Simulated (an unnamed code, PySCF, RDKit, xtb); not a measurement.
**CH3BOSn: a search for the lowest isomer**

Task: start from the formula CH3BOSn, draw up candidate structures, narrow them down in stages, and characterise the one that lies lowest at 298.15 K.

Plan: many cheap relaxations first (GFN2-xTB), then density-functional screening, relaxation at r2SCAN-D4/def2-SVP, vibrations and a final energy. The numbers are computed, not measured.

6 further runs of the same task are left out: 6 set aside as unsound or not needed.

## (1) Possible bonding patterns

All bonding patterns within simple valence rules are listed by program: one Lewis structure each, at most two rings and one unusual centre or charged pair. O–O, O–halogen and N–halogen bonds and N–N–N chains are not drawn. That gives 51 candidates.

c003 O=[C]1[BH][SnH2]1; c049 [BH]=[Sn]1[CH2][O]1; c052 [B]#[Sn][CH2]O; c060 [BH]=[SnH][CH]=O; c067 [O]=[Sn]1[BH][CH2]1; c068 B[O][Sn]#[CH]; c183 [B]1=[SnH][O]C1; c185 B[CH]=[Sn]=[O]; c221 B=[C]1[O][SnH2]1; c222 B#C[O][SnH3]; c226 B1[CH]=[SnH][O]1; c238 O[C@@H]1[B]=[SnH]1; c249 [OH][Sn]1=[B][CH2]1; c260 C=[B][SnH]=[O]; c269 OB[C]#[SnH]; c289 [BH2][Sn]1=[CH][O]1; c305 [CH2]=[Sn]=[B]O; c307 [BH2][Sn]#[C]O; c337 [BH]=[Sn]=[CH]O; c348 [CH2]=[Sn]1[BH][O]1; c354 [SnH3][C]1=BO1; c445 [BH]1[C@@H]2[O][Sn@H]12; c472 [BH]1O[CH]=[SnH]1; c474 O1[B]2[SnH2][C@H]12; c517 O[C]1=[B][SnH2]1; c526 [SnH2]=[C]1BO1; c531 BO[C]#[SnH]; c542 [CH2]1[B]2[O][Sn@H]12; c557 B=[CH][SnH]=[O]; c567 B[C]1=[SnH][O]1; c581 B=[C]=[SnH][OH]; c587 O=C[B]=[SnH2]; c589 C[B]=[Sn]=[O]; c630 O[C]1=[SnH][BH]1; c642 [B]#[Sn][O]C; c670 O=C=[B][SnH3]; c686 B1=[CH][SnH2][O]1; c721 O[B]1[CH]=[SnH]1; c798 [BH]1[C@H]2[O][Sn@H]12; c806 B#[C][SnH2][OH]; and 11 more.

Candidates are built by distance geometry, with a force field where one applies, in up to four conformers (letters a to d). 16 starts with atoms placed at random are added, to find patterns that the rules miss.

## (2) First filter: tight binding

All 67 starts are relaxed the same way. One of them, c222a (enumerated, embedded by distance geometry and UFF), in full:

start.xyz reads:

```xyz
7
c222a
C      0.114227    -1.216037    -0.248623
B      0.189878    -2.676937    -0.590568
O      0.285015     0.129776    -0.217245
Sn     1.795410     0.945491     0.742229
H      2.681220    -0.275977     1.555322
H      2.795986     1.817373    -0.326739
H      1.129107     2.077057     1.966660
```

Started as:

```sh
$ xtb start.xyz --gfn 2 --opt
```

Standard output (excerpt; [...] marks lines left out):

```text
* xtb version 6.7.1
[...]
          :  # basis functions                  25          :
[...]
          :  # electrons                        20          :
[...]
          :  Hamiltonian                  GFN2-xTB          :
[...]
          :  net charge                          0          :
          :  unpaired electrons                  0          :
[...]
   *** convergence criteria satisfied after 20 iterations ***
[...]
   *** GEOMETRY OPTIMIZATION CONVERGED AFTER 30 ITERATIONS ***
[...]
   *** convergence criteria satisfied after 3 iterations ***
[...]
         ::                     SUMMARY                     ::
         :::::::::::::::::::::::::::::::::::::::::::::::::::::
         :: total energy             -10.853961596741 Eh    ::
         :: gradient norm              0.000484768238 Eh/a0 ::
         :: HOMO-LUMO gap              0.925580426085 eV    ::
         ::.................................................::
         :: SCC energy               -10.949025967456 Eh    ::
         :: -> isotropic ES            0.033411107932 Eh    ::
         :: -> anisotropic ES         -0.000007108428 Eh    ::
         :: -> anisotropic XC         -0.008173062160 Eh    ::
         :: -> dispersion             -0.003913153211 Eh    ::
         :: repulsion energy           0.095064370716 Eh    ::
         :: add. restraining           0.000000000000 Eh    ::
         :: total charge               0.000000000297 e     ::
         :::::::::::::::::::::::::::::::::::::::::::::::::::::
[...]
        10        2.0000           -0.3280947              -8.9279 (HOMO)
        11                         -0.2940802              -8.0023 (LUMO)
[...]
     #   Z          covCN         q      C6AA      α(0)
     1   6          1.828    -0.047    32.425     9.200
     2   5          0.908     0.115    61.104    16.444
     3   8          1.617    -0.299    19.005     5.884
     4  50          3.614     0.182   326.091    32.968
     5   1          0.928     0.013     2.841     2.636
     6   1          0.932     0.026     2.644     2.543
     7   1          0.926     0.010     2.888     2.657
[...]
     #   Z sym  total        # sym  WBO       # sym  WBO       # sym  WBO
 ---------------------------------------------------------------------------
     1   6      3.797 --     2      2.540     3      1.225
     2   5      2.878 --     1      2.540     3      0.196
     3   8      2.410 --     1      1.225     4      0.799     2      0.196
     4  50      2.976 --     3      0.799     6      0.704     7      0.695
                             5      0.694
     5   1      1.000 --     4      0.694     7      0.105     6      0.104
     6   1      0.999 --     4      0.704     5      0.104     7      0.104
     7   1      1.000 --     4      0.695     5      0.105     6      0.104
 ---------------------------------------------------------------------------
[...]
molecular dipole:
                 x           y           z       tot (Debye)
 q only:        0.345       0.107       0.642
   full:       -0.526      -0.394       0.582       2.232
molecular quadrupole (traceless):
[...]
          | TOTAL ENERGY              -10.853961596741 Eh   |
          | GRADIENT NORM               0.000484768238 Eh/α |
          | HOMO-LUMO GAP               0.925580426085 eV   |
           -------------------------------------------------
[...]
```

## (3) What the search left

65 of the 67 relaxations converged; 10 ended on a minimum already found. 55 distinct structures remain, the lowest 22 here:

```
label             start            SMILES after     spin  energy (kcal/mol)           note
c557a  drawn and random      [O][B][CH2][SnH] ‡  singlet                0.0  bonds changed
c957a             drawn       [CH3][Sn][B][O] ‡  singlet               12.6  bonds changed
 c663            random    [BH]1[CH2][Sn][O]1 ‡  singlet               13.4               
c348a             drawn     [BH][O].[CH2][Sn] ‡  singlet               30.1  loosely bound
c472a             drawn    [SnH][CH]1[BH][O]1 ‡  singlet               37.9  bonds changed
c893a             drawn      [OH][B][CH][SnH] ‡  singlet               38.1  bonds changed
 c842            random    [SnH][CH]1[BH][O]1 ‡  singlet               38.3               
c226a             drawn    [SnH][CH]1[BH][O]1 ‡  singlet               39.0  bonds changed
c721a             drawn      [OH][B][CH][SnH] ‡  singlet               39.8  bonds changed
 c113            random      [BH2][O][CH][Sn] ‡  singlet               42.4               
c798a             drawn    [BH2]1[CH][O][Sn]1 ‡  singlet               42.8  bonds changed
c567a             drawn    [BH2][C]([O])[SnH] ‡  singlet               45.4               
 c962  random and drawn      [BH][CH][Sn][OH] ‡  singlet               48.2               
c820a             drawn    [SnH][B]1[CH2][O]1 ‡  singlet               48.6  bonds changed
 c755  random and drawn      [BH][CH][Sn][OH] ‡  singlet               48.6               
c049a             drawn  [CH2]1[BH]2[Sn][O]12 ‡  singlet               50.3  bonds changed
c686a             drawn          O=B[CH]=[SnH2]  singlet               55.5  bonds changed
 c697            random    [OH][B]1[CH2][Sn]1 ‡  singlet               56.1               
c305a             drawn    [OH][B]1[CH2][Sn]1 ‡  singlet               57.1  bonds changed
c531a  drawn and random    [SnH][C]1[BH2][O]1 ‡  singlet               57.2  bonds changed
c972a             drawn        [CH2]=[SnH][B]=O  singlet               60.9               
 c877            random     [BH][CH2].[O][Sn] ‡  singlet               63.2     fell apart
```

‡ marks the bonded skeleton alone, with all bonds drawn single: no Lewis structure was assigned that passes a check against the bond lengths.

## (4) Screening with a density functional

A choice of the minima (the low ones first, few conformers of a pattern, up to a cap) and the lowest that fell apart get a single point at r2SCAN-D4/def2-SVP on the tight-binding geometry, and one at HF/STO-3G for comparison. The lowest singlets are also tried as triplets at the same geometry (label ending in t). The first, c557a:

input.yaml reads:

```yaml
crystal:
  periodic: [false, false, false]
  atoms:
    - {symbol: C, position_ang: [0.967638, 0.184768, -0.123124]}
    - {symbol: B, position_ang: [2.465864, -0.134636, -0.220777]}
    - {symbol: O, position_ang: [3.618426, -0.440598, -0.251736]}
    - {symbol: Sn, position_ang: [0.118821, -0.649261, 1.818029]}
    - {symbol: H, position_ang: [0.800742, 1.262072, -0.162433]}
    - {symbol: H, position_ang: [0.440029, -0.269919, -0.966514]}
    - {symbol: H, position_ang: [0.522164, 0.843785, 2.777826]}
basis:
  gaussian:
    orbitals: def2-SVP
hamiltonian:
  xc: {name: r2SCAN}
  dispersion: d4
scf:
  lower_state_search: "off"
```

Started as:

```sh
$ dft run input.yaml --threads 2 --pin off --max-ram 4350MiB --events-out events.jsonl --progress --plain --runs-dir runs
```

Standard output (excerpt; [...] marks lines left out):

```text
Warning: RAYON_NUM_THREADS=2 ignored (pool sized by the plan → 2); use --threads N
Functional definition: r2SCAN
  name "r2SCAN"
[...]
920 factors; their error is unknown
[...]
mean field -9638.42705113 eV, -354.2056609686 hartree, gradient 5.6e-6 eV, S^2 0.000000; 0 other end points of the search recorded, 0 dependent functions left out
reference -9638.42706134 eV, -354.2056613437 hartree; 22, 22 occupied and 61, 61 virtual orbitals, 920 factors
Total energy: -9638.46320426 eV, -354.2069895716 hartree
Checks for a lower state left out: stability, starts, cluster_reference, orbital_swaps, neighbouring_geometries, increment
```

It took 1.4 s on 2 threads of Arm Neoverse V1, shared host.

Relative energies in kcal/mol, each column from its lowest structure that stays in one piece:

```
 label                SMILES     spin  GFN2-xTB  HF/STO-3G  r2SCAN-D4/def2-SVP
  c663  [BH]1[CH2][Sn][O]1 ‡  singlet      13.4        0.0                 0.0
 c557a    [O][B][CH2][SnH] ‡  singlet       0.0       12.9                 3.3
 c957a     [CH3][Sn][B][O] ‡  singlet      12.6        5.6                 8.2
 c893a    [OH][B][CH][SnH] ‡  singlet      38.1       70.3                31.6
 c721a    [OH][B][CH][SnH] ‡  singlet      39.8       71.2                34.5
 c663t  [BH]1[CH2][Sn][O]1 ‡  triplet         –          –                35.4
c557at    [O][B][CH2][SnH] ‡  triplet         –          –                37.3
c957at     [CH3][Sn][B][O] ‡  triplet         –          –                38.3
 c348a   [BH][O].[CH2][Sn] ‡  singlet      30.1       75.6                41.1
 c472a  [SnH][CH]1[BH][O]1 ‡  singlet      37.9       62.3                59.5
  c842  [SnH][CH]1[BH][O]1 ‡  singlet      38.3       71.5                60.6
 c226a  [SnH][CH]1[BH][O]1 ‡  singlet      39.0       73.1                62.1
  c877   [BH][CH2].[O][Sn] ‡  singlet      63.2      151.4                85.6
```

‡ marks the bonded skeleton alone, with all bonds drawn single: no Lewis structure was assigned that passes a check against the bond lengths.

## (5) Patterns that tight binding lost

Some ordinary bonding patterns rearranged or fell apart under GFN2-xTB. Their starts are relaxed at r2SCAN-D4/def2-SVP instead (label ending in r). The first, c049ar:

input.yaml reads:

```yaml
basis:
  gaussian: {orbitals: def2-SVP}
crystal:
  periodic: [false, false, false]
  atoms:
    - {symbol: C, position_ang: [1.781586, -0.348443, 1.351133]}
    - {symbol: B, position_ang: [-1.030370, 1.266181, -1.168643]}
    - {symbol: O, position_ang: [2.339415, -0.921855, 0.270309]}
    - {symbol: Sn, position_ang: [0.376506, -0.729841, -0.063333]}
    - {symbol: H, position_ang: [1.574958, 1.828231, -1.186546]}
    - {symbol: H, position_ang: [1.786358, -1.007422, 2.260858]}
    - {symbol: H, position_ang: [2.142061, 0.703768, 1.424318]}
hamiltonian: {xc: r2scan, dispersion: d4}
scf: {lower_state_search: off}
relax: {f_tol: 0.01}
```

Started as:

```sh
$ dft run input.yaml --threads 2 --pin off --max-ram 4350MiB --events-out events.jsonl --progress --plain --runs-dir runs
```

Standard output (excerpt; [...] marks lines left out):

```text
Warning: RAYON_NUM_THREADS=2 ignored (pool sized by the plan → 2); use --threads N
[...]
[... 2 set-up lines as earlier in the session ...]
[...]
920 factors; their error is unknown
[...]
mean field -9628.78433233 eV, -353.8512975888 hartree, gradient 1.0e-5 eV, S^2 0.000000; 0 other end points of the search recorded, 0 dependent functions left out
[...]
reference -9628.78434264 eV, -353.8512979676 hartree; 22, 22 occupied and 61, 61 virtual orbitals, 920 factors
relax step   1: F+E_penalty+E_count = -9628.82547538 eV  Δ(F+E_penalty+E_count) = +0.000e0 eV  max|allowed force component| = 3.010e0 eV/Å  Δτ_max = 0.0000 Å  (21 SCF iters, accepted)
[...]
relax step   7: F+E_penalty+E_count = -9632.38874157 eV  Δ(F+E_penalty+E_count) = -1.164e-1 eV  max|allowed force component| = 6.434e-1 eV/Å  Δτ_max = 0.2000 Å  (27 SCF iters, accepted)
[...]
relax step  27: F+E_penalty+E_count = -9635.92368074 eV  Δ(F+E_penalty+E_count) = -3.929e-5 eV  max|allowed force component| = 2.399e-3 eV/Å  Δτ_max = 0.0061 Å  (21 SCF iters, accepted)
Total energy: -9635.92369037 eV, -354.1136641574 hartree
Atom 0 at     1.584896     0.108788     0.948451 Å, force     0.001812    -0.002220     0.001772 eV/Å
Atom 1 at     0.698436     0.703670    -0.198039 Å, force     0.000721    -0.002399    -0.000415 eV/Å
Atom 2 at     1.916911    -1.239747     0.562385 Å, force    -0.001722    -0.000396    -0.001511 eV/Å
Atom 3 at     0.973251    -1.433089    -1.244568 Å, force     0.000745    -0.000192    -0.000316 eV/Å
Atom 4 at     0.225325     1.816654    -0.241177 Å, force    -0.001009     0.002040     0.000443 eV/Å
Atom 5 at     1.065353     0.124199     1.934535 Å, force    -0.000389     0.001721     0.000340 eV/Å
Atom 6 at     2.506341     0.710144     1.126508 Å, force    -0.000158     0.001446    -0.000313 eV/Å
Dipole moment:    -0.172607     0.182338    -0.172566 e Å
Checks for a lower state left out: stability, starts, cluster_reference, orbital_swaps, neighbouring_geometries, increment
```

Run time: 54 s. Hardware: 2 threads of Arm Neoverse V1, shared host.

Energies at r2SCAN-D4/def2-SVP after that relaxation, from the lowest structure of the screen (which was not relaxed at this level):

```
 label                SMILES     spin  energy (kcal/mol)
c049ar  [BH]1[CH2][O][Sn]1 ‡  singlet               61.8
c052ar    [OH][CH][BH][Sn] ‡  singlet               66.4
c067ar      C=[BH-][Sn]#[O+]  singlet               76.9
```

‡ marks the bonded skeleton alone, with all bonds drawn single: no Lewis structure was assigned that passes a check against the bond lengths.

## (6) Relaxing the best candidates

3 candidates are relaxed at r2SCAN-D4/def2-SVP (chosen among the lowest in one piece). The first, c663:

input.yaml reads:

```yaml
crystal:
  periodic: [false, false, false]
  atoms:
    - {symbol: C, position_ang: [-0.120050, -0.572126, -0.841591]}
    - {symbol: B, position_ang: [0.660180, 0.836787, -0.703062]}
    - {symbol: O, position_ang: [1.158836, 0.977422, 0.538659]}
    - {symbol: Sn, position_ang: [0.897326, -1.059508, 1.111153]}
    - {symbol: H, position_ang: [0.850669, 1.655849, -1.525237]}
    - {symbol: H, position_ang: [-1.198000, -0.445638, -0.702005]}
    - {symbol: H, position_ang: [0.035850, -1.159235, -1.750717]}
basis:
  gaussian:
    orbitals: def2-SVP
hamiltonian:
  xc: r2scan
  dispersion: d4
scf:
  lower_state_search: off
relax:
  f_tol: 0.003
```

Started as:

```sh
$ dft run input.yaml --threads 2 --pin off --max-ram 4350MiB --events-out events.jsonl --progress --plain --runs-dir runs
```

Standard output (excerpt; [...] marks lines left out):

```text
Warning: RAYON_NUM_THREADS=2 ignored (pool sized by the plan → 2); use --threads N
[...]
[... 2 set-up lines as earlier in the session ...]
[...]
920 factors; their error is unknown
[...]
mean field -9638.57002386 eV, -354.2109151194 hartree, gradient 1.7e-6 eV, S^2 0.000000; 0 other end points of the search recorded, 0 dependent functions left out
[...]
reference -9638.57003371 eV, -354.2109154814 hartree; 22, 22 occupied and 61, 61 virtual orbitals, 920 factors
relax step   1: F+E_penalty+E_count = -9638.60423960 eV  Δ(F+E_penalty+E_count) = +0.000e0 eV  max|allowed force component| = 1.411e0 eV/Å  Δτ_max = 0.0000 Å  (17 SCF iters, accepted)
[...]
relax step   4: F+E_penalty+E_count = -9638.70534625 eV  Δ(F+E_penalty+E_count) = -1.728e-2 eV  max|allowed force component| = 2.775e-1 eV/Å  Δτ_max = 0.0971 Å  (20 SCF iters, accepted)
[...]
relax step  12: F+E_penalty+E_count = -9638.72707112 eV  Δ(F+E_penalty+E_count) = -5.587e-6 eV  max|allowed force component| = 1.995e-3 eV/Å  Δτ_max = 0.0007 Å  (14 SCF iters, accepted)
Total energy: -9638.72708093 eV, -354.2166868603 hartree
Atom 0 at    -0.094432    -0.564581    -0.900243 Å, force    -0.001401    -0.000259     0.000120 eV/Å
Atom 1 at     0.635322     0.821453    -0.693684 Å, force     0.001995     0.001610     0.000419 eV/Å
Atom 2 at     0.910014     1.042362     0.630840 Å, force    -0.000690     0.000265    -0.000474 eV/Å
Atom 3 at     0.987071    -1.010948     0.999230 Å, force    -0.000063    -0.000378    -0.000016 eV/Å
Atom 4 at     1.061688     1.572925    -1.552951 Å, force    -0.000157    -0.000640    -0.000128 eV/Å
Atom 5 at    -1.132087    -0.484123    -0.521867 Å, force     0.000369    -0.001069     0.000133 eV/Å
Atom 6 at    -0.082765    -1.143537    -1.834124 Å, force    -0.000052     0.000470    -0.000055 eV/Å
Dipole moment:    -0.066822    -0.635427     0.192585 e Å
Checks for a lower state left out: stability, starts, cluster_reference, orbital_swaps, neighbouring_geometries, increment
```

Wall time 23 s (2 threads of Arm Neoverse V1, shared host).

Energy change by step (eV): 0.0000, -0.0642, -0.0838, -0.1011, -0.1098, -0.1208, -0.1198, -0.1228, -0.1227, -0.1228, -0.1228, -0.1228.

After the run. Bond lengths: C1–B2 1.580 Å, B2–O3 1.371 Å, C1–Sn4 2.231 Å, O3–Sn4 2.088 Å, B2–H5 1.219 Å, C1–H6 1.107 Å, C1–H7 1.099 Å. Some angles: C1–B2–O3 111.1°, B2–C1–Sn4 80.8°, B2–O3–Sn4 91.1°, C1–Sn4–O3 68.6°, C1–B2–H5 127.6°, O3–B2–H5 120.8°, B2–C1–H6 108.9°, B2–C1–H7 124.6°, Sn4–C1–H6 100.2°, Sn4–C1–H7 127.8°.

## (7) Ranking at r2SCAN-D4/def2-SVP

```
label     spin  r2SCAN-D4/def2-SVP (kcal/mol)  r2SCAN-D4/def2-SVP, relaxed (kcal/mol)  time
 c663  singlet                            0.0                                     0.0  23 s
c557a  singlet                            3.3                                     4.5  29 s
c957a  singlet                            8.2                                     9.8  12 s
```

c663: Bond lengths: C1–B2 1.580 Å, B2–O3 1.371 Å, C1–Sn4 2.231 Å, O3–Sn4 2.088 Å, B2–H5 1.219 Å, C1–H6 1.107 Å, C1–H7 1.099 Å. Some angles: C1–B2–O3 111.1°, B2–C1–Sn4 80.8°, B2–O3–Sn4 91.1°, C1–Sn4–O3 68.6°, C1–B2–H5 127.6°, O3–B2–H5 120.8°, B2–C1–H6 108.9°, B2–C1–H7 124.6°, Sn4–C1–H6 100.2°, Sn4–C1–H7 127.8°.

c557a: Bond lengths: C1–B2 1.513 Å, B2–O3 1.216 Å, C1–Sn4 2.254 Å, C1–H5 1.102 Å, C1–H6 1.100 Å, Sn4–H7 1.782 Å. Angles: C1–B2–O3 173.6°, B2–C1–Sn4 103.0°, B2–C1–H5 110.9°, B2–C1–H6 111.8°, Sn4–C1–H5 109.3°, Sn4–C1–H6 110.7°, C1–Sn4–H7 90.1°, H5–C1–H6 110.8°.

c957a: Bond lengths: B2–O3 1.213 Å, C1–Sn4 2.206 Å, B2–Sn4 2.324 Å, C1–H5 1.103 Å, C1–H6 1.103 Å, C1–H7 1.099 Å. Angles: O3–B2–Sn4 177.2°, C1–Sn4–B2 91.0°, Sn4–C1–H5 109.9°, Sn4–C1–H6 109.9°, Sn4–C1–H7 111.3°, H5–C1–H6 106.8°, H5–C1–H7 109.4°, H6–C1–H7 109.4°.

## (8) Harmonic analysis of the finalists

The lowest few in one piece go on as finalists. Harmonic vibrations at r2SCAN-D4/def2-SVP test each finalist and give the zero-point energy and the thermal terms. The first, c663:

input.yaml reads:

```yaml
crystal:
  periodic: [false, false, false]
  atoms:
    - symbol: C
      position_ang: [-0.094432, -0.564581, -0.900243]
    - symbol: B
      position_ang: [0.635322, 0.821453, -0.693684]
    - symbol: O
      position_ang: [0.910014, 1.042362, 0.630840]
    - symbol: Sn
      position_ang: [0.987071, -1.010948, 0.999230]
    - symbol: H
      position_ang: [1.061688, 1.572925, -1.552951]
    - symbol: H
      position_ang: [-1.132087, -0.484123, -0.521867]
    - symbol: H
      position_ang: [-0.082765, -1.143537, -1.834124]
basis:
  gaussian:
    orbitals: def2-SVP
hamiltonian:
  xc: {name: r2SCAN}
  dispersion: d4
scf:
  lower_state_search: off
phonons: {}
```

Started as:

```sh
$ dft run input.yaml --threads 2 --pin off --max-ram 4350MiB --events-out events.jsonl --progress --plain --runs-dir runs
```

Standard output (excerpt; [...] marks lines left out):

```text
Warning: RAYON_NUM_THREADS=2 ignored (pool sized by the plan → 2); use --threads N
[... 2 set-up lines as earlier in the session ...]
[...]
920 factors; their error is unknown
[...]
mean field -9638.69351334 eV, -354.2154532743 hartree, gradient 8.2e-6 eV, S^2 0.000000; 0 other end points of the search recorded, 0 dependent functions left out
[...]
reference -9638.69352316 eV, -354.2154536350 hartree; 22, 22 occupied and 61, 61 virtual orbitals, 920 factors
[...]
920 factors; their error is unknown
mean field -9638.69338713 eV, -354.2154486358 hartree, gradient 2.2e-6 eV, S^2 0.000000; 0 other end points of the search recorded, 0 dependent functions left out
[...]
reference -9638.69339694 eV, -354.2154489966 hartree; 22, 22 occupied and 61, 61 virtual orbitals, 920 factors
[...]
920 factors; their error is unknown
[...]
Total energy: -9638.72706984 eV, -354.2166864526 hartree
Atom 0 at    -0.094432    -0.564581    -0.900243 Å, force    -0.001391    -0.000327    -0.000042 eV/Å
Atom 1 at     0.635322     0.821453    -0.693684 Å, force     0.001922     0.001719     0.000394 eV/Å
Atom 2 at     0.910014     1.042362     0.630840 Å, force    -0.000554    -0.000141    -0.000414 eV/Å
Atom 3 at     0.987071    -1.010948     0.999230 Å, force    -0.000064    -0.000009     0.000141 eV/Å
Atom 4 at     1.061688     1.572925    -1.552951 Å, force    -0.000168    -0.000623    -0.000106 eV/Å
Atom 5 at    -1.132087    -0.484123    -0.521867 Å, force     0.000351    -0.001099     0.000134 eV/Å
Atom 6 at    -0.082765    -1.143537    -1.834124 Å, force    -0.000098     0.000479    -0.000107 eV/Å
Dipole moment:    -0.066823    -0.635426     0.192587 e Å
Vibrations: 234.25 389.32 425.30 529.30 614.01 747.72 829.94 939.54 992.36 1073.42 1234.71 1359.64 2533.09 3041.33 3156.06 cm⁻¹, zero-point energy 1.122057 eV
Checks for a lower state left out: stability, starts, cluster_reference, orbital_swaps, neighbouring_geometries, increment
```

Wall time 62 s (2 threads of Arm Neoverse V1, shared host).

(Part 1 of 2 ends here.)
